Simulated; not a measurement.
# Zn4S: a trial structure relaxed

Where does this trial cell of Zn4S go when cell and atoms are let free?

Method: DFT PBE, scalar-relativistic, plane waves, PAW.

1 further run of the same task is left out (it didn't finish).

## 1. The system as given

It takes space group Pm-3m (No. 221, cubic). Conventional cell: a = 4.250 Å, b = 4.250 Å, c = 4.250 Å, α = 90.00°, β = 90.00°, γ = 90.00°. Zn (site symmetry m-3m) has 6 Zn at 2.13 Å as nearest neighbours. Zn (site symmetry 4/mmm) is surrounded by 10 Zn at 2.13 to 3.01 Å and 4 S at 3.01 Å. S (site symmetry m-3m) is surrounded by 12 Zn at 3.01 Å.

As a file:

```
CELL_PARAMETERS angstrom
4.25019 0.00000 0.00000
0.00000 4.25019 0.00000
0.00000 0.00000 4.25019
ATOMIC_POSITIONS crystal
Zn 0.50000 0.50000 0.50000
Zn 0.00000 0.50000 0.50000
Zn 0.50000 0.00000 0.50000
Zn 0.50000 0.50000 0.00000
S 0.00000 0.00000 0.00000
```

A structure generator made this guess: species swapped into a database cell of Mn4N (Pm-3m, No. 221). The dimensions are guesses.

## 2. The guess as it stands, on a coarse mesh

File input.yaml:

```yaml
crystal:
  lattice:
    - [4.25018958, 0.0, 0.0]
    - [0.0, 4.25018958, 0.0]
    - [0.0, 0.0, 4.25018958]
  atoms:
    - { symbol: Zn, position: [0.5, 0.5, 0.5] }
    - { symbol: Zn, position: [0.0, 0.5, 0.5] }
    - { symbol: Zn, position: [0.5, 0.0, 0.5] }
    - { symbol: Zn, position: [0.5, 0.5, 0.0] }
    - { symbol: S, position: [0.0, 0.0, 0.0] }
basis:
  ecutwfc: 420
kpoints:
  mp_grid: { grid: [4, 4, 4] }
hamiltonian:
  xc: pbe
scf:
  occupations: { method: gaussian, width: 0.1 }
  lower_state_search: "off"
output:
  forces: true
  stress: true
  eigenvalues: true
```

Run with:

```bash
dft run input.yaml --threads 1 --pin off --max-ram 2560MiB --backend cpu --events-out ev --progress --plain --runs-dir out
```

Output (excerpt; [...] marks lines left out):

```text
[...]
SCF converged after 9 iterations
Free energy (F): -14174.049614 eV
[...]
E sigma→0 (E₀):  -14174.039815 eV
Entropy (-TS):   -0.019598 eV (-3.920 meV/atom)
Fermi energy:    10.358111 eV
[...]
--- Forces (eV/Å), atoms counted from 1 ---
  atom   1  Zn     0.00000000    -0.00000000    -0.00000000
  atom   2  Zn     0.00000000    -0.00000000    -0.00000000
  atom   3  Zn     0.00000000    -0.00000000    -0.00000000
  atom   4  Zn     0.00000000     0.00000000    -0.00000000
  atom   5  S     -0.00000000     0.00000000     0.00000000
[...]
--- Stress (GPa, compression-positive) ---
       28.943155       0.000000       0.000000
        0.000000      28.943155       0.000000
        0.000000       0.000000      28.943155
  P = ⅓ Tr σ = 28.9432 GPa (289.432 kbar)
--- Band table (eV; the first three rows and the last of 10) ---
[...]
```

Wall time 2.4 s (1 thread of Intel Xeon at 2.70GHz, shared host); peak memory 0.35 GiB.

The probe gives pressure 28.9 GPa, largest force 0.00 eV/Å, gap on this mesh none (metal). A guess like this is first relaxed loosely on the coarse mesh.

## 3. A loose first relaxation

input.yaml: that of step 2 with these lines changed.

```diff
@@ -24 +24,6 @@
   eigenvalues: true
+relax:
+  adjacent_minimum: "off"
+  f_tol: 0.04
+  max_steps: 70
+  cell: { stress_tol: 0.4 }
```

Run with:

```bash
dft run input.yaml --threads 1 --pin off --max-ram 2560MiB --backend cpu --events-out ev --progress --plain --runs-dir out
```

Output:

```text
Warning: RAYON_NUM_THREADS=1 ignored (pool sized by the plan → 1); use --threads N
Engine: dft, x86_64-unknown-linux-gnu
Pseudopotentials: kind: paw
Pseudopotential: Zn, paw, valence charge 12, recommended cutoff 420 eV (normal), Zn.paw
Pseudopotential: S, paw, valence charge 6, recommended cutoff 420 eV (normal), S.paw
Functional definition: PBE
  parameter kappa = 0.804
  parameter beta = 0.06672455060314922
  exchange = pbe_x(kappa = kappa, mu = beta*pi^2/3)
  correlation = pbe_c(beta = beta)
Crystal: 5 atoms, lattice volume = 76.776 Å³
Basis set: ecut = 420 eV, 1503 PW (Γ), exchange–correlation on 60×60×60 points (8 copies of the dense FFT grid, shifted against one another)
Bands: 33, of which v1, the nominal top of the filled ones, is band 27 counted from 1 (26 counted from 0)
Symmetry: 48 space group operations
Space group: Pm-3m (ITA 221), of the structure as read, at distance tolerance 4.3e-5 Å
k-points: 10 of 64
Non-local potential: Zn, projectors of the file, l = 0: 2, l = 1: 2, l = 2: 3, l = 3: 1
Non-local potential: S, projectors of the file, l = 0: 2, l = 1: 2, l = 2: 2
PAW form: soft (Blöchl's): semilocal exchange-correlation on the pseudo side does not see the compensation charge
PAW one-centre angular grid: Zn, 590 points (default); XC on 64 Gauss nodes
PAW one-centre angular grid: S, 110 points (default); XC on 64 Gauss nodes
Initial density: superposition of atomic densities (neutral atoms: chi_scale 0, normalization atom), corrected by the library's trained network
Initial wavefunctions: pseudopotential atomic-orbital guess
Functional: x = pbe(κ = 0.804, μ = 0.2195149727645171), c = pbe(β = 0.06672455060314922)
SCF iter   1: F=—  HF=-14174.090103 eV  |F-HF|=—  |Δ(HF+E_count)|=         —  Δρ=1.12e-2  dr2=2.35e-1  ethr=1.77e-3  ⟨swp⟩=7.3  Hψ=1623  notcnv=0  defer=1
preconditioner: auto → Resta (q_TF=auto, 2.573 Å⁻¹)  ε∞=9.1  [insulator: Δε(μ)=0.196 eV  Ē_g=10.923 eV  σ=0.100 eV  W_gap=0.64  n_scr=26 (ndim 8)  ℏωp=31.1 eV  f_vac=0.000  D(μ)=4.49/eV (n_scr^D=32)  ε∞_Penn≈9.1]
SCF iter   2: F=—  HF=-14174.057852 eV  |F-HF|=—  |Δ(HF+E_count)|=   3.23e-2  Δρ=4.16e-3  dr2=4.39e-2  ethr=4.35e-4  ⟨swp⟩=1.9  Hψ=428  notcnv=0  defer=5
SCF iter   3: F=—  HF=-14174.051388 eV  |F-HF|=—  |Δ(HF+E_count)|=   6.46e-3  Δρ=2.81e-3  dr2=3.96e-3  ethr=8.13e-5  ⟨swp⟩=2.3  Hψ=506  notcnv=0  defer=6
SCF iter   4: F=—  HF=-14174.049620 eV  |F-HF|=—  |Δ(HF+E_count)|=   1.77e-3  Δρ=5.71e-4  dr2=2.24e-4  ethr=7.33e-6  ⟨swp⟩=2.0  Hψ=551  notcnv=0  defer=6
SCF iter   5: F=—  HF=-14174.049597 eV  |F-HF|=—  |Δ(HF+E_count)|=   2.37e-5  Δρ=1.94e-4  dr2=3.51e-5  ethr=4.14e-7  ⟨swp⟩=2.0  Hψ=620  notcnv=0  defer=7
SCF iter   6: F=—  HF=-14174.049614 eV  |F-HF|=—  |Δ(HF+E_count)|=   1.75e-5  Δρ=5.41e-5  dr2=1.27e-6  ethr=6.50e-8  ⟨swp⟩=2.0  Hψ=553  notcnv=0  defer=7
SCF iter   7: F=—  HF=-14174.049614 eV  |F-HF|=—  |Δ(HF+E_count)|=   2.91e-7  Δρ=4.22e-5  dr2=7.61e-7  ethr=2.35e-9  ⟨swp⟩=2.0  Hψ=573  notcnv=0  defer=7
SCF iter   8: F=—  HF=-14174.049614 eV  |F-HF|=—  |Δ(HF+E_count)|=   2.84e-7  Δρ=1.37e-5  dr2=1.53e-7  ethr=1.41e-9  ⟨swp⟩=2.1  Hψ=533  notcnv=0  defer=7
SCF iter   9: F=-14174.049614 eV  HF=-14174.049614 eV  |F-HF|=1.04e-8  |Δ(HF+E_count)|=   1.33e-8  Δρ=3.71e-6  dr2=1.56e-8  ethr=1.85e-10  ⟨swp⟩=9.4  Hψ=1583  notcnv=0
SCF 1 converged in 9 iterations: F = -14174.049614 eV  dr2 = 1.56e-8
relax step   1: F+E_penalty+E_count = -14174.04961413 eV  Δ(F+E_penalty+E_count) = +0.000e0 eV  max|allowed force component| = 2.795e-29 eV/Å  Δτ_max = 0.0000 Å  P = +28.943 GPa  Ω = 76.776 Å³  (9 SCF iters, dr2 threshold 1.00e-7 eV, accepted)
Crystal: 5 atoms, lattice volume = 88.561 Å³
Basis set: ecut = 420 eV, 1743 PW (Γ), exchange–correlation on 60×60×60 points (8 copies of the dense FFT grid, shifted against one another)
Initial density: handed on by an earlier stage of this run
Initial wavefunctions: those handed on with the density
iter 1 solved again at ethr=5.29e-4 eV; its pass at ethr=3.10e-3 eV (dr2=2.86e-1 eV) is discarded
SCF iter   1: F=—  HF=-14175.520840 eV  |F-HF|=—  |Δ(HF+E_count)|=         —  Δρ=1.33e-2  dr2=2.86e-1  ethr=5.29e-4  ⟨swp⟩=1.0  Hψ=1938  notcnv=0
preconditioner: auto → Kerker (q_TF=auto, 2.512 Å⁻¹)  [metal: Δε(μ)=0.031 eV  Ē_g=10.357 eV  σ=0.100 eV  W_gap=0.17  n_scr=26 (ndim 8)  ℏωp=29.0 eV  f_vac=0.000  D(μ)=3.39/eV (n_scr^D=26)]
SCF iter   2: F=—  HF=-14175.465523 eV  |F-HF|=—  |Δ(HF+E_count)|=   5.53e-2  Δρ=5.69e-3  dr2=7.91e-2  ethr=5.29e-4  ⟨swp⟩=2.0  Hψ=354  notcnv=0
preconditioner: auto → Resta (q_TF=auto, 2.512 Å⁻¹)  ε∞=9.0  [insulator: Δε(μ)=0.205 eV  Ē_g=10.276 eV  σ=0.100 eV  W_gap=0.50  n_scr=26 (ndim 8)  ℏωp=29.0 eV  f_vac=0.000  D(μ)=3.85/eV (n_scr^D=26)  ε∞_Penn≈9.0]
SCF iter   3: F=—  HF=-14175.452862 eV  |F-HF|=—  |Δ(HF+E_count)|=   1.27e-2  Δρ=4.28e-3  dr2=1.29e-2  ethr=1.47e-4  ⟨swp⟩=2.0  Hψ=652  notcnv=0  defer=1
SCF iter   4: F=—  HF=-14175.447984 eV  |F-HF|=—  |Δ(HF+E_count)|=   4.88e-3  Δρ=2.07e-3  dr2=4.24e-3  ethr=2.39e-5  ⟨swp⟩=2.0  Hψ=693  notcnv=0  defer=2
SCF iter   5: F=—  HF=-14175.447520 eV  |F-HF|=—  |Δ(HF+E_count)|=   4.64e-4  Δρ=9.11e-4  dr2=1.82e-3  ethr=7.86e-6  ⟨swp⟩=2.0  Hψ=596  notcnv=0  defer=2
SCF iter   6: F=—  HF=-14175.447222 eV  |F-HF|=—  |Δ(HF+E_count)|=   2.99e-4  Δρ=4.39e-4  dr2=4.38e-4  ethr=3.38e-6  ⟨swp⟩=2.3  Hψ=516  notcnv=0  defer=4
SCF iter   7: F=—  HF=-14175.447347 eV  |F-HF|=—  |Δ(HF+E_count)|=   1.25e-4  Δρ=3.43e-4  dr2=2.84e-4  ethr=8.11e-7  ⟨swp⟩=2.3  Hψ=575  notcnv=0  defer=4
SCF iter   8: F=—  HF=-14175.447315 eV  |F-HF|=—  |Δ(HF+E_count)|=   3.23e-5  Δρ=1.43e-4  dr2=4.78e-5  ethr=5.25e-7  ⟨swp⟩=1.1  Hψ=320  notcnv=0  defer=4
SCF iter   9: F=—  HF=-14175.447311 eV  |F-HF|=—  |Δ(HF+E_count)|=   4.30e-6  Δρ=3.22e-5  dr2=2.31e-6  ethr=8.85e-8  ⟨swp⟩=1.9  Hψ=347  notcnv=0  defer=4
SCF iter  10: F=-14175.447311 eV  HF=-14175.447311 eV  |F-HF|=4.94e-8  |Δ(HF+E_count)|=   3.13e-9  Δρ=7.28e-6  dr2=6.36e-8  ethr=9.26e-10  ⟨swp⟩=7.4  Hψ=1704  notcnv=0
SCF 2 converged in 10 iterations: F = -14175.447311 eV  dr2 = 6.36e-8
relax step   2: F+E_penalty+E_count = -14175.44731058 eV  Δ(F+E_penalty+E_count) = -1.398e0 eV  max|allowed force component| = 1.056e-29 eV/Å  Δτ_max = 0.0000 Å  P = +11.255 GPa  Ω = 88.561 Å³  energy of the carried Pulay correction = -8.208e-3 eV  (10 SCF iters, dr2 threshold 5.00e-7 eV, accepted)
Crystal: 5 atoms, lattice volume = 98.114 Å³
Basis set: ecut = 420 eV, 1935 PW (Γ), exchange–correlation on 60×60×60 points (8 copies of the dense FFT grid, shifted against one another)
iter 1 solved again at ethr=1.49e-4 eV; its pass at ethr=3.10e-3 eV (dr2=8.06e-2 eV) is discarded
SCF iter   1: F=—  HF=-14175.870810 eV  |F-HF|=—  |Δ(HF+E_count)|=         —  Δρ=7.75e-3  dr2=8.14e-2  ethr=1.49e-4  ⟨swp⟩=1.3  Hψ=1940  notcnv=0
preconditioner: auto → Kerker (q_TF=auto, 2.470 Å⁻¹)  [metal: Δε(μ)=0.043 eV  Ē_g=9.934 eV  σ=0.100 eV  W_gap=0.24  n_scr=26 (ndim 8)  ℏωp=27.5 eV  f_vac=0.001  D(μ)=4.18/eV (n_scr^D=32)]
SCF iter   2: F=—  HF=-14175.855832 eV  |F-HF|=—  |Δ(HF+E_count)|=   1.50e-2  Δρ=2.78e-3  dr2=1.70e-2  ethr=1.49e-4  ⟨swp⟩=2.0  Hψ=409  notcnv=0
SCF iter   3: F=—  HF=-14175.852403 eV  |F-HF|=—  |Δ(HF+E_count)|=   3.43e-3  Δρ=2.15e-3  dr2=3.91e-3  ethr=3.14e-5  ⟨swp⟩=2.0  Hψ=581  notcnv=0
SCF iter   4: F=—  HF=-14175.851087 eV  |F-HF|=—  |Δ(HF+E_count)|=   1.32e-3  Δρ=8.93e-4  dr2=1.37e-3  ethr=7.24e-6  ⟨swp⟩=2.0  Hψ=537  notcnv=0
SCF iter   5: F=—  HF=-14175.850887 eV  |F-HF|=—  |Δ(HF+E_count)|=   2.00e-4  Δρ=3.77e-4  dr2=2.35e-4  ethr=2.54e-6  ⟨swp⟩=2.5  Hψ=640  notcnv=0
SCF iter   6: F=—  HF=-14175.850941 eV  |F-HF|=—  |Δ(HF+E_count)|=   5.32e-5  Δρ=2.81e-4  dr2=4.20e-5  ethr=4.34e-7  ⟨swp⟩=2.0  Hψ=553  notcnv=0
SCF iter   7: F=—  HF=-14175.850921 eV  |F-HF|=—  |Δ(HF+E_count)|=   2.00e-5  Δρ=9.93e-5  dr2=8.10e-6  ethr=7.77e-8  ⟨swp⟩=2.1  Hψ=605  notcnv=0
SCF iter   8: F=—  HF=-14175.850927 eV  |F-HF|=—  |Δ(HF+E_count)|=   6.70e-6  Δρ=2.59e-5  dr2=6.87e-7  ethr=1.50e-8  ⟨swp⟩=2.0  Hψ=589  notcnv=0
SCF iter   9: F=-14175.850928 eV  HF=-14175.850928 eV  |F-HF|=2.64e-8  |Δ(HF+E_count)|=   5.74e-7  Δρ=9.55e-6  dr2=9.20e-8  ethr=9.26e-10  ⟨swp⟩=7.6  Hψ=1489  notcnv=0
SCF 3 converged in 9 iterations: F = -14175.850928 eV  dr2 = 9.20e-8
relax step   3: F+E_penalty+E_count = -14175.85092792 eV  Δ(F+E_penalty+E_count) = -4.036e-1 eV  max|allowed force component| = 7.442e-30 eV/Å  Δτ_max = 0.0000 Å  P = +3.091 GPa  Ω = 98.114 Å³  energy of the carried Pulay correction = -1.406e-2 eV  (9 SCF iters, dr2 threshold 5.00e-7 eV, accepted)
[... 13 lines left out ...]
relax step   4: F+E_penalty+E_count = -14175.89445586 eV  Δ(F+E_penalty+E_count) = -4.353e-2 eV  max|allowed force component| = 7.363e-30 eV/Å  Δτ_max = 0.0000 Å  P = +0.512 GPa  Ω = 102.289 Å³  energy of the carried Pulay correction = -1.642e-2 eV  (8 SCF iters, dr2 threshold 5.00e-7 eV, accepted)
[... 10 lines left out ...]
relax step   5: F+E_penalty+E_count = -14175.89542626 eV  Δ(F+E_penalty+E_count) = -9.704e-4 eV  max|allowed force component| = 1.515e-29 eV/Å  Δτ_max = 0.0000 Å  P = +0.003 GPa  Ω = 103.216 Å³  energy of the carried Pulay correction = -1.693e-2 eV  (6 SCF iters, dr2 threshold 5.00e-7 eV, accepted)
[... 15 lines left out ...]
relax step   6: F+E_penalty+E_count = -14175.93696280 eV  Δ(F+E_penalty+E_count) = -4.154e-2 eV  max|allowed force component| = 4.732e-30 eV/Å  Δτ_max = 0.0000 Å  P = +0.651 GPa  Ω = 103.216 Å³  stress off target by 6.51e-1 GPa  SCF on the basis re-selected at this cell (its energy is not comparable with the rows above)  (10 SCF iters)
[... 11 lines left out ...]
relax step   7: F+E_penalty+E_count = -14175.93938508 eV  Δ(F+E_penalty+E_count) = -2.422e-3 eV  max|allowed force component| = 1.291e-29 eV/Å  Δτ_max = 0.0000 Å  P = +0.121 GPa  Ω = 104.444 Å³  energy of the carried Pulay correction = -5.064e-4 eV  (6 SCF iters, dr2 threshold 5.00e-7 eV, accepted)
iter 1 solved again at ethr=6.54e-7 eV; its pass at ethr=3.10e-3 eV (dr2=3.53e-4 eV) is discarded
SCF iter   1: F=—  HF=-14175.939924 eV  |F-HF|=—  |Δ(HF+E_count)|=         —  Δρ=4.07e-5  dr2=7.24e-7  ethr=6.54e-7  ⟨swp⟩=2.3  Hψ=2330  notcnv=0
eigensolver tolerance schedule: the retry pair's looser diagonalisation over-reported the residual by 486.73 of it (diagonalisation noise at 0.11 of the residual, at the tolerance the schedule requests for it); recorded, not acted on — ethr = c·dr2/N_el stays at c = 1.0e-1
preconditioner: auto → Kerker (q_TF=auto, 2.444 Å⁻¹)  [metal: Δε(μ)=0.045 eV  Ē_g=9.658 eV  σ=0.100 eV  W_gap=0.24  n_scr=26 (ndim 8)  ℏωp=26.7 eV  f_vac=0.000  D(μ)=4.77/eV (n_scr^D=32)]
SCF iter   2: F=—  HF=-14175.940010 eV  |F-HF|=—  |Δ(HF+E_count)|=   8.60e-5  Δρ=3.70e-5  dr2=6.94e-7  ethr=1.34e-9  ⟨swp⟩=2.0  Hψ=596  notcnv=0
SCF iter   3: F=—  HF=-14175.940010 eV  |F-HF|=—  |Δ(HF+E_count)|=   2.35e-7  Δρ=1.44e-5  dr2=1.41e-7  ethr=1.28e-9  ⟨swp⟩=2.0  Hψ=566  notcnv=0
SCF iter   4: F=—  HF=-14175.940010 eV  |F-HF|=—  |Δ(HF+E_count)|=   1.30e-7  Δρ=2.99e-6  dr2=8.84e-9  ethr=2.61e-10  ⟨swp⟩=2.0  Hψ=572  notcnv=0
SCF iter   5: F=—  HF=-14175.940010 eV  |F-HF|=—  |Δ(HF+E_count)|=   1.51e-8  Δρ=2.47e-6  dr2=5.15e-9  ethr=5.93e-12  ⟨swp⟩=5.7  Hψ=1446  notcnv=0
SCF iter   6: F=-14175.940010 eV  HF=-14175.940010 eV  |F-HF|=4.07e-10  |Δ(HF+E_count)|=  2.31e-10  Δρ=1.11e-6  dr2=1.92e-9  ethr=5.93e-12  ⟨swp⟩=4.7  Hψ=1278  notcnv=0
SCF 8 converged in 6 iterations: F = -14175.940010 eV  dr2 = 1.92e-9
relax step   8: F+E_penalty+E_count = -14175.94000992 eV  Δ(F+E_penalty+E_count) = -6.248e-4 eV  max|allowed force component| = 1.415e-29 eV/Å  Δτ_max = 0.0000 Å  P = +0.115 GPa  Ω = 104.444 Å³  stress off target by 1.15e-1 GPa  SCF on the basis re-selected at this cell (its energy is not comparable with the rows above)  (6 SCF iters)
basis re-selected at this cell: Δ(F+E_penalty+E_count) = -6.248e-4 eV, ΔP = -0.006 GPa vs the last step (what re-selecting the basis moved, of the pressure what is left beyond the Pulay correction that the steps carried, after the strain that the cell walked since its last selection, with what the two solves' SCF thresholds leave and, on support functions, any second-order correction that the steps lacked; it is no measure of the basis error at this ecutwfc). This SCF's stress stands 1.15e-1 GPa from its target on what of the cell is left free (relax.cell.stress_tol is 4.00e-1 GPa) and its largest allowed force component is 1.41e-29 eV/Å (relax.f_tol is 4.00e-2 eV/Å): within both
SCF converged after 6 iterations
Free energy (F): -14175.940010 eV
Harris-Foulkes:  -14175.940010 eV  (|F-HF|=4.07e-10)
Internal energy: -14175.916158 eV  (E = F + TS)
E sigma→0 (E₀):  -14175.928084 eV
Entropy (-TS):   -0.023852 eV (-4.770 meV/atom)
Fermi energy:    6.158566 eV
--- Per-component energies (eV) ---
  E_band       = -8.585475
  E_kinetic    = 624.260394
  E_local      = -7995.157025  (includes V_loc(G=0)·N_el)
  E_nonlocal   = 2474.398504
  E_hartree    = 3376.897449
  E_xc         = -642.788615
  E_vxc        = -290.521556  (∫ρ·V_xc dr)
  E_paw        = -7901.359516  (= ΣΔE_a)
  E_vpaw       = -1575.362449  (= ΣTr[D̂ρ^β])
  E_aug_tail   = -0.001370  (compensation charges beyond the density's cutoff)
  E_ewald      = -4112.165979
  E_smearing   = -0.023852  (= −TS)
  E_closure    = 0.000000  (closes the sum)
  Σ components = -14175.940010   (vs F -14175.940010, Δ=0.00e0)
--- Forces (eV/Å), atoms counted from 1 ---
  atom   1  Zn     0.00000000     0.00000000     0.00000000
  atom   2  Zn     0.00000000     0.00000000    -0.00000000
  atom   3  Zn     0.00000000     0.00000000     0.00000000
  atom   4  Zn    -0.00000000     0.00000000    -0.00000000
  atom   5  S      0.00000000     0.00000000     0.00000000
  max |Σ_I F_I| component: 1.34e-29 eV/Å
--- Stress (GPa, compression-positive) ---
        0.114762       0.000000      -0.000000
        0.000000       0.114762      -0.000000
       -0.000000      -0.000000       0.114762
  P = ⅓ Tr σ = 0.1148 GPa (1.148 kbar)
--- Band table (eV; the first three rows and the last of 10) ---
  k-point 0: bands = ["-5.2107", "-2.4622", "-2.4622", "-2.3329", "-2.0329", "-2.0329", "-2.0329", "-0.7246", "-0.7246", "-0.5938", "-0.5938", "-0.5938", "-0.5279", "-0.5279", "-0.5279", "-0.5017", "-0.5017", "-0.5017", "-0.4741", "-0.1527", "-0.1527", "0.2789", "3.9588", "3.9588", "3.9588", "6.2468", "6.2468", "6.8975", "6.8975", "6.8975", "10.5212", "12.4182", "12.4182"]
  k-point 1: bands = ["-5.1144", "-2.4590", "-2.4334", "-2.0683", "-2.0287", "-1.9672", "-1.9672", "-0.7237", "-0.6877", "-0.6418", "-0.6418", "-0.6043", "-0.6043", "-0.5968", "-0.5279", "-0.5133", "-0.5133", "-0.5027", "-0.4996", "-0.3856", "-0.1544", "0.1110", "3.0007", "4.3280", "4.3280", "5.6686", "6.4751", "6.6173", "6.6173", "8.4340", "10.6950", "11.5424", "11.5424"]
  k-point 2: bands = ["-5.0106", "-2.4575", "-2.4558", "-2.0244", "-1.8898", "-1.8898", "-1.4523", "-0.9581", "-0.7727", "-0.7727", "-0.7213", "-0.6327", "-0.6149", "-0.6149", "-0.6000", "-0.5431", "-0.5278", "-0.5156", "-0.5156", "-0.5036", "-0.1561", "-0.0626", "2.4359", "4.9051", "4.9051", "5.2074", "6.0662", "6.0662", "6.7945", "9.6086", "10.2014", "11.4671", "11.4671"]
  k-point 9: bands = ["-4.8591", "-1.8636", "-1.8636", "-1.7200", "-1.7200", "-1.7200", "-1.1635", "-1.1635", "-1.1635", "-0.7482", "-0.7482", "-0.7482", "-0.7352", "-0.7352", "-0.7352", "-0.6163", "-0.5460", "-0.5460", "-0.5092", "-0.5092", "-0.5092", "0.8480", "3.1454", "3.1454", "3.1454", "3.6394", "3.6394", "3.6394", "10.2131", "10.2131", "10.2131", "15.1769", "15.1769"]
--- Relaxed structure (6 steps of the walk, 6 accepted, 2 SCFs on fresh bases) ---
  F+E_penalty+E_count = -14175.94000992 eV   max|allowed force component| = 1.415e-29 eV/Å   (the final SCF, on the basis selected at the relaxed cell)
  cell:  # Å, volume = 104.4440 Å³
    - [4.709352380072515, -2.2910541630106494e-33, 4.172848212839012e-34]
    - [-1.2638915260041235e-33, 4.709352380072515, -1.925929944387236e-34]
    - [6.7407548053553255e-34, -1.925929944387236e-34, 4.709352380072515]
  atoms:
    - { symbol: Zn, position: [0.5, 0.5, 0.5] }
    - { symbol: Zn, position: [1.0950877863959787e-35, 0.5, 0.5] }
    - { symbol: Zn, position: [0.5, -5.3338327527148706e-36, 0.5] }
    - { symbol: Zn, position: [0.5, 0.5, -8.496370756450156e-37] }
    - { symbol: S, position: [-2.681076994262548e-35, 9.29880577243896e-36, 2.6905174062275316e-36] }
```

Wall time 20 s (1 thread of Intel Xeon at 2.70GHz, shared host); peak memory 0.39 GiB.

Relaxation path:

| step | E - E(step 1) (eV/cell) | largest force component (eV/Å) | pressure (GPa) | volume (Å³) |
| --- | --- | --- | --- | --- |
| 1 | 0.0000 | 0.0000 | 28.94 | 76.78 |
| 2 | -1.3977 | 0.0000 | 11.25 | 88.56 |
| 3 | -1.8013 | 0.0000 | 3.09 | 98.11 |
| 4 | -1.8448 | 0.0000 | 0.51 | 102.29 |
| 5 | -1.8458 | 0.0000 | 0.00 | 103.22 |
| 6 | -1.8873 | 0.0000 | 0.65 | 103.22 |
| 7 | -1.8898 | 0.0000 | 0.12 | 104.44 |
| 8 | -1.8904 | 0.0000 | 0.11 | 104.44 |

Step 1 is the start. Steps 6, 8 each repeat the geometry before them on a plane-wave basis chosen anew, so the energy can jump there without any move.

|  | before | after | change |
| --- | --- | --- | --- |
| a (Å) | 4.250 | 4.709 | +10.8 % |
| b (Å) | 4.250 | 4.709 | +10.8 % |
| c (Å) | 4.250 | 4.709 | +10.8 % |
| volume (Å³/atom) | 15.36 | 20.89 | +36.0 % |
| shortest distance (Å) | 2.125 | 2.355 | +10.8 % |
| space group (0.01 Å) | Pm-3m | Pm-3m | same |

The run keeps the 48 symmetry operations of the start, so it could not have lowered the symmetry.

(Continued in part 2 of 2.)
